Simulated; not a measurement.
# LaSe (rocksalt): a single-point run

Aim: a sound single-point run of LaSe (rocksalt). The structure is shown as the input types it.

Method: DFT PBEsol, scalar-relativistic, plane waves, PAW.

### Step 1. The structure to begin with

Symmetry: Fm-3m, No. 225, cubic system. The conventional cell has a = 6.020 Å, b = 6.020 Å, c = 6.020 Å, α = 90.00°, β = 90.00°, γ = 90.00°. La (site symmetry m-3m) is surrounded by 6 Se at 3.01 Å. Around Se (site symmetry m-3m) lie 6 La at 3.01 Å.

The cell carries a charge of +0.5 e.

Structure file:

```cif
data_structure
_symmetry_space_group_name_H-M 'Fm-3m'
_symmetry_Int_Tables_number 225
_cell_length_a 6.0195
_cell_length_b 6.0195
_cell_length_c 6.0195
_cell_angle_alpha 90.000
_cell_angle_beta 90.000
_cell_angle_gamma 90.000
_cell_volume 218.12
loop_
_atom_site_label
_atom_site_type_symbol
_atom_site_symmetry_multiplicity
_atom_site_Wyckoff_symbol
_atom_site_fract_x
_atom_site_fract_y
_atom_site_fract_z
_atom_site_occupancy
La1 La 4 b 0.50000 0.00000 0.00000 1
Se1 Se 4 a 0.00000 0.00000 0.00000 1
```

### Step 2. Running it

Input file input.yaml:

```yaml
crystal:
  lattice:
    - [0.0, 3.009761841, 3.009761841]
    - [3.009761841, 0.0, 3.009761841]
    - [3.009761841, 3.009761841, 0.0]
  atoms:
    - { symbol: La, position: [0.5, 0.5, 0.5] }
    - { symbol: Se, position: [0.0, 0.0, 0.0] }
basis:
  ecutwfc: 420
  ecutrho_ratio: 4
kpoints:
  mp_grid: { grid: [10, 10, 10] }
hamiltonian:
  xc: pbesol
scf:
  occupations: { method: gaussian, width: 0.05 }
  max_iter: 100
output:
  forces: true
  stress: true
total_charge: 0.5
```

The run is started by

```console
dft run input.yaml --threads 4 --pin off --max-ram 4096MiB --backend cpu --events-out ev --progress --plain --runs-dir out
```

Q: Will this input give a usable result? If not, why, and what should change?

The run converged and reported no error. That alone doesn't make the input a sound one.

In the input, total_charge is 0.5. The net charge is not the one intended, so the run treats another number of electrons.

The test: delete total_charge (the default then holds).

The run behind this (2 atoms in its input) took 1.9 s of wall time on 4 threads of Arm Neoverse N1, with a peak memory of 0.41 GiB. The host was shared, so the time is rough. The program was a development build.
